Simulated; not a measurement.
# Hf3N4: the cost of one run

Program: an electronic-structure code. Level of theory: DFT PBEsol, scalar-relativistic, plane waves, PAW. These are calculated values, not measurements.

2 further runs of the same task are left out: 2 set aside as unsound or not needed. Runs told in other sessions of the task aren't counted.

## Step 1: The structure to begin with

The structure is trigonal, space group R-3m (No. 166). Conventional cell: a = 3.385 Å, b = 3.385 Å, c = 24.948 Å, α = 90.00°, β = 90.00°, γ = 120.00°. Hf (site symmetry 3m) has 7 N at 2.03 to 2.56 Å in its first shell of neighbours. Hf (site symmetry -3m) has 6 N at 2.25 Å in its first shell of neighbours. Around N (site symmetry 3m) lie 6 Hf at 2.25 to 2.56 Å. N (site symmetry 3m) is surrounded by 4 Hf at 2.03 to 2.24 Å.

Coordinates:

```
Hf N
1.0
     1.69233    0.97707    8.31596
    -1.69233    0.97707    8.31596
     0.00000   -1.95413    8.31596
Hf N
3 4
Direct
  0.22228 0.22228 0.22228
  0.77772 0.77772 0.77772
  0.00000 0.00000 0.00000
  0.62168 0.62168 0.62168
  0.86761 0.86761 0.86761
  0.13239 0.13239 0.13239
  0.37832 0.37832 0.37832
```

It goes back to an entry of the Materials Project, which need not be the stable form.

This cell was relaxed beforehand with the same method: volume 11.79 Å³/atom, gap on the mesh 1.01 eV.

## Step 2: Plan of the line

Atoms count from 1 in the order of the input.

The energy is mapped over a free internal coordinate and the cell.

The axes are (1) shift of N5 along [0 0 1], its symmetry partners moved as symmetry demands (measured in the relaxed cell): 5 values from −0.243 Å; (2) c/a of the conventional cell at fixed volume: 5 values from 5.90 to 8.85.

Nothing else is relaxed (all other coordinates fixed). Energies count from the relaxed crystal. Points are written as (first, second).

## Step 3: Grid point (0.121 Å, 5.90)

File input.yaml:

```yaml
crystal:
  lattice:
    - [1.8230064802, 1.052513282, 7.1664815412]
    - [-1.8230064802, 1.052513282, 7.1664815412]
    - [0.0, -2.1050265643, 7.1664815412]
  atoms:
    - { symbol: Hf, position: [0.2222789518, 0.2222789518, 0.2222789518] }
    - { symbol: Hf, position: [0.7777210482, 0.7777210482, 0.7777210482] }
    - { symbol: Hf, position: [0.0, 0.0, 0.0] }
    - { symbol: "N", position: [0.6216788115, 0.6216788115, 0.6216788115] }
    - { symbol: "N", position: [0.8724783356, 0.8724783356, 0.8724783356] }
    - { symbol: "N", position: [0.1275216644, 0.1275216644, 0.1275216644] }
    - { symbol: "N", position: [0.3783211885, 0.3783211885, 0.3783211885] }
basis:
  ecutwfc: 520.0
kpoints:
  mp_grid: { grid: [9, 9, 9] }
hamiltonian:
  xc: pbesol
  pseudopotentials: { kind: paw, paw: { folder: soft_1 } }
scf:
  occupations: { method: gaussian, width: 0.05 }
output:
  forces: true
  stress: true
  eigenvalues: true
```

Started as:

```console
> dft run input.yaml --threads 2 --pin off --max-ram 4096MiB --backend cpu --events-out ev --progress --plain --runs-dir out
```

**Question.** How long does this run take on 2 threads of Arm Neoverse N1, shared host, and how much memory does it need?

About 43 s, with a peak of 0.66 GiB.
